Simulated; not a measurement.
# Ti3W: what a guessed cell relaxes into, part 2 of 2

Where does this trial cell of Ti3W go when cell and atoms are let free?

DFT PBE, scalar-relativistic, plane waves, PAW. The steps go on from the part before.

### 4 Spin check on a coarse mesh

The input, input.yaml:

```yaml
crystal:
  lattice:
    - [-2.6261511583, 2.6261511583, 2.6261511583]
    - [2.6261511583, -2.6261511583, 2.6261511583]
    - [2.6261511583, 2.6261511583, -2.6261511583]
  atoms:
    - { symbol: Ti, position: [0.0, 0.5, 0.5], spin: 1.0 }
    - { symbol: Ti, position: [0.5, 0.0, 0.5], spin: 1.0 }
    - { symbol: Ti, position: [0.5, 0.5, 0.0], spin: 1.0 }
    - { symbol: W, position: [0.0, 0.0, 0.0] }
basis:
  ecutwfc: 420
kpoints:
  mp_grid: { grid: [6, 6, 6] }
hamiltonian:
  xc: pbe
scf:
  occupations: { method: gaussian, width: 0.1 }
  lower_state_search: "off"
output:
  forces: true
  stress: true
  eigenvalues: true
  populations: true
magnetization:
  spin_polarized: true
```

Run with:

```sh
$ dft run input.yaml --threads 1 --pin off --max-ram 2560MiB --backend cpu --events-out ev --progress --plain --runs-dir out
```

What it wrote (excerpt; [...] marks lines left out):

```text
[...]
SCF converged after 19 iterations
Magnetization: 0.1707 μB (25.0854 up, 24.9146 down)
Absolute magnetization: 0.1863 μB (∫|ρ↑−ρ↓|, with the PAW one-centre terms)
Spin contamination: 0.0025 ħ² per cell (⟨S²⟩ above its minimum at these occupations)
Per-site moments (μB) at R_I (Å): [(0.043848034070294944, 1.08328735279875), (0.04384803407029472, 1.08328735279875), (0.04384803407029491, 1.08328735279875), (-0.007436220103722297, 1.08328735279875)]
Free energy (F): -17880.064831 eV
[...]
E sigma→0 (E₀):  -17880.043601 eV
Entropy (-TS):   -0.042460 eV (-10.615 meV/atom)
Fermi energy:    13.975574 eV
[...]
--- Forces (eV/Å), atoms counted from 1 ---
  atom   1  Ti     0.00000000    -0.00000000    -0.00000000
  atom   2  Ti     0.00000000    -0.00000000    -0.00000000
  atom   3  Ti     0.00000000    -0.00000000    -0.00000000
  atom   4  W     -0.00000000     0.00000000     0.00000000
[...]
--- Stress (GPa, compression-positive) ---
        0.149498       0.000000       0.000000
       -0.000000       0.149498      -0.000000
       -0.000000       0.000000       0.149498
  P = ⅓ Tr σ = 0.1495 GPa (1.495 kbar)
--- Band table (eV; the first three rows and the last of 32) ---
[...]
--- Löwdin populations: 4 sites ---
  site symbol       q [e]    m [muB]
     0     Ti     11.7737     0.0590
     1     Ti     11.7737     0.0590
     2     Ti     11.7737     0.0590
     3      W     14.2138    -0.0113
  spilling = 0.009300 (of n_electrons = 50.000000)
```

It took 7.1 s on 1 thread of AMD EPYC 7B13 (Zen 3), shared host; peak memory 0.44 GiB.

Site by site:

| atom | moment in the atom's sphere (μB) | Löwdin electrons |
| --- | --- | --- |
| Ti1 | 0.04 | 11.77 |
| Ti2 | 0.04 | 11.77 |
| Ti3 | 0.04 | 11.77 |
| W4 | -0.01 | 14.21 |

The Löwdin counts miss 0.47 of the 50 electrons, which the atomic orbitals do not span, so they are no charges.

The same cell is solved with trial moments on Ti. The largest site moment that stays is 0.04 μB and the cell's total 0.17 μB. The workflow keeps spin only above 0.25 μB on a site, so the next run goes without spin.

### 5 Relaxation on the finer mesh

The end of the coarse run is made exact in the group found at a tolerance of 0.06 Å and reduced to its primitive cell.

The input, input.yaml:

```yaml
crystal:
  lattice:
    - [-2.6261511583, 2.6261511583, 2.6261511583]
    - [2.6261511583, -2.6261511583, 2.6261511583]
    - [2.6261511583, 2.6261511583, -2.6261511583]
  atoms:
    - { symbol: Ti, position: [0.0, 0.5, 0.5] }
    - { symbol: Ti, position: [0.5, 0.0, 0.5] }
    - { symbol: Ti, position: [0.5, 0.5, 0.0] }
    - { symbol: W, position: [0.0, 0.0, 0.0] }
basis:
  ecutwfc: 420
kpoints:
  mp_grid: { grid: [12, 12, 12] }
hamiltonian:
  xc: pbe
scf:
  occupations: { method: gaussian, width: 0.1 }
output:
  forces: true
  stress: true
  eigenvalues: true
relax:
  adjacent_minimum: "off"
  f_tol: 0.01
  max_steps: 80
  cell: { stress_tol: 0.05 }
```

Run with:

```sh
$ dft run input.yaml --threads 1 --pin off --max-ram 2560MiB --backend cpu --events-out ev --progress --plain --runs-dir out
```

What it wrote (excerpt; [...] marks lines left out):

```text
Warning: RAYON_NUM_THREADS=1 ignored (pool sized by the plan → 1); use --threads N
[...]
[... 4 set-up lines as earlier in the session ...]
[...]
Crystal: 4 atoms, lattice volume = 72.447 Å³
Basis set: ecut = 420 eV, 1433 PW (Γ), exchange–correlation on 64×64×64 points (8 copies of the dense FFT grid, shifted against one another)
Bands: 30, of which v1, the nominal top of the filled ones, is band 25 counted from 1 (24 counted from 0)
[... 1 set-up line as earlier in the session ...]
Space group: Im-3m (ITA 229), of the structure as read, at distance tolerance 4.2e-5 Å
k-points: 72 of 1728
[...]
SCF iter   1: F=—  HF=-17880.142867 eV  |F-HF|=—  |Δ(HF+E_count)|=         —  Δρ=1.78e-2  dr2=5.86e-1  ethr=1.77e-3  ⟨swp⟩=4.2  Hψ=8056  notcnv=0
[...]
  atom   4  W     -0.00000000     0.00000000    -0.00000000
[...]
--- Stress (GPa, compression-positive) ---
       -0.000830      -0.000000       0.000000
       -0.000000      -0.000830       0.000000
        0.000000       0.000000      -0.000830
  P = ⅓ Tr σ = -0.0008 GPa (-0.008 kbar)
--- Band table (eV; the first three rows and the last of 72) ---
[...]
--- Relaxed structure (3 steps of the walk, 3 accepted, 1 SCFs on fresh bases) ---
  F+E_penalty+E_count = -17880.08524034 eV   max|allowed force component| = 1.828e-29 eV/Å   (the final SCF, on the basis selected at the relaxed cell)
  cell:  # Å, volume = 72.6049 Å³
    - [-2.628059789543798, 2.628059789543798, 2.628059789543798]
    - [2.628059789543798, -2.628059789543798, 2.628059789543798]
    - [2.628059789543798, 2.628059789543798, -2.628059789543798]
  atoms:
    - { symbol: Ti, position: [2.2984491194461992e-35, 0.5, 0.5] }
    - { symbol: Ti, position: [0.5, 1.2868154876750608e-35, 0.5] }
    - { symbol: Ti, position: [0.5, 0.5, -1.8042089070162673e-35] }
    - { symbol: W, position: [-5.072925550209465e-37, 1.4084828584503452e-36, 1.0921710300228304e-36] }
```

It took 24 s on 1 thread of AMD EPYC 7B13 (Zen 3), shared host; peak memory 0.51 GiB.

Step by step:

```csv
step,energy from step 1 (eV/cell),largest force component (eV/Å),pressure (GPa),volume (Å³)
1,0.0000,0.0000,0.24,72.45
2,-0.0001,0.0000,-0.10,72.67
3,-0.0001,0.0000,0.00,72.60
4,-0.0001,0.0000,0.00,72.60
```

Step 1 is the start. Step 4 repeats the geometry before it on a plane-wave basis chosen anew for that cell, so its energy need not be comparable with the rows above.

Lengths and angles in the start's conventional setting:

|  | before | after | change |
| --- | --- | --- | --- |
| a (Å) | 5.252 | 5.256 | +0.1 % |
| b (Å) | 5.252 | 5.256 | +0.1 % |
| c (Å) | 5.252 | 5.256 | +0.1 % |
| volume (Å³/atom) | 18.11 | 18.15 | +0.2 % |
| shortest distance (Å) | 2.626 | 2.628 | +0.1 % |
| space group (0.01 Å) | Im-3m | Im-3m | same |

The run keeps the 48 symmetry operations of the start, so it could not have lowered the symmetry.

### 6 Changed: mixing.algorithm anderson, mixing.beta 0.9, mixing.ndim 2, dr2_threshold 1.0e-06

The input, input.yaml:

```yaml
crystal:
  lattice:
    - [-2.6280597895, 2.6280597895, 2.6280597895]
    - [2.6280597895, -2.6280597895, 2.6280597895]
    - [2.6280597895, 2.6280597895, -2.6280597895]
  atoms:
    - { symbol: Ti, position: [0.0, 0.5, 0.5] }
    - { symbol: Ti, position: [0.5, 0.0, 0.5] }
    - { symbol: Ti, position: [0.5, 0.5, 0.0] }
    - { symbol: W, position: [0.0, 0.0, 0.0] }
basis:
  ecutwfc: 420
kpoints:
  mp_grid: { grid: [12, 12, 12] }
hamiltonian:
  xc: pbe
scf:
  occupations: { method: gaussian, width: 0.1 }
  mixing: { algorithm: anderson, beta: 0.9, ndim: 2 }
  convergence: { dr2_threshold: 1.0e-06 }
output:
  forces: true
  eigenvalues: true
  stress: true
```

Run with:

```sh
$ dft run input.yaml --threads 1 --pin off --max-ram 2560MiB --backend cpu --events-out ev --progress --plain --runs-dir out
```

What it wrote (excerpt; [...] marks lines left out):

```text
Warning: scf.convergence.dr2_threshold = 1e-6 eV is looser than this run's default, which is 1e-7 eV or tighter. The error in the forces grows as the threshold's square root, so leave the key out unless less accurate forces are enough
Warning: output.stress: scf.convergence.dr2_threshold = 1e-6 eV is looser than the 4e-10 eV advised for a printed stress (1e-10 eV for each atom of the cell: 4). What an SCF threshold leaves in a stress goes as its square root, and in the free energy as the threshold itself, and one [...]
Warning: RAYON_NUM_THREADS=1 ignored (pool sized by the plan → 1); use --threads N
[...]
[... 4 set-up lines as earlier in the session ...]
[...]
Crystal: 4 atoms, lattice volume = 72.605 Å³
Basis set: ecut = 420 eV, 1433 PW (Γ), exchange–correlation on 64×64×64 points (8 copies of the dense FFT grid, shifted against one another)
Bands: 30, of which v1, the nominal top of the filled ones, is band 25 counted from 1 (24 counted from 0)
[...]
k-points: 72 of 1728
[...]
SCF iter   1: F=—  HF=-17880.142905 eV  |F-HF|=—  |Δ(HF+E_count)|=         —  Δρ=1.79e-2  dr2=5.88e-1  ethr=1.77e-3  ⟨swp⟩=4.2  Hψ=8021  notcnv=0
[...]
SCF iter   8: F=-17880.085240 eV  HF=-17880.085240 eV  |F-HF|=6.58e-7  |Δ(HF+E_count)|=   1.75e-7  Δρ=2.98e-5  dr2=9.26e-7  ethr=2.00e-9  ⟨swp⟩=6.7  Hψ=8305  notcnv=0
[...]
SCF converged after 8 iterations
Stability not checked: this state was not tested for a lower state beside it, because the mixer in use, unlike msr1, does not test its closes by its own steps (another_mixer; see scf.mixing.algorithm and scf.lower_state_search)
Free energy (F): -17880.085240 eV
[...]
E sigma→0 (E₀):  -17880.070936 eV
Entropy (-TS):   -0.028608 eV (-7.152 meV/atom)
Fermi energy:    13.921448 eV
[...]
--- Forces (eV/Å), atoms counted from 1 ---
  atom   1  Ti     0.00000000    -0.00000000     0.00000000
  atom   2  Ti     0.00000000     0.00000000    -0.00000000
  atom   3  Ti     0.00000000    -0.00000000     0.00000000
  atom   4  W     -0.00000000    -0.00000000     0.00000000
[...]
--- Stress (GPa, compression-positive) ---
       -0.001525      -0.000000      -0.000000
        0.000000      -0.001525       0.000000
       -0.000000      -0.000000      -0.001525
  P = ⅓ Tr σ = -0.0015 GPa (-0.015 kbar)
--- Band table (eV; the first three rows and the last of 72) ---
[...]
```

Run time: 6.8 s. Hardware: 1 thread of AMD EPYC 7B13 (Zen 3), shared host; peak memory 0.47 GiB.

| run | ending | energy change | pressure (GPa) | gap (eV) | force (eV/Å) | cycles | time |
| --- | --- | --- | --- | --- | --- | --- | --- |
| step 5 | converged | 0 | 0.0 | 0.00 | 0.00 | - | 24 s |
| variant | converged | 0.0 meV/atom | 0.0 | 0.00 | 0.00 | 8 | 6.8 s |

Same state: the changed mixing and convergence setting leaves the energy within 0.5 meV/atom.

### 7 Summary of results

What follows sums up all 2 parts. Changes of volume or cell count from the first structure of part 1.

```
                              quantity                                                                      value
symmetry at the end (tolerance 0.05 Å)                                                space group Im-3m (No. 229)
                     conventional cell  a = 5.256 Å, b = 5.256 Å, c = 5.256 Å, α = 90.00°, β = 90.00°, γ = 90.00°
                                volume                                                              18.15 Å³/atom
              energy over the elements                                                              +0.94 eV/atom
                       gap on the mesh                                                               none (metal)
```

What this shows: The space group Im-3m (No. 229) is kept, and the volume per atom grows by 18.7 % from the first guess. The formation energy is positive, so the separate elements lie lower. No finished test with a distortion of lower symmetry is shown, so the end may be a saddle point. The runs treat W without spin-orbit coupling. Other magnetic orders were not searched.
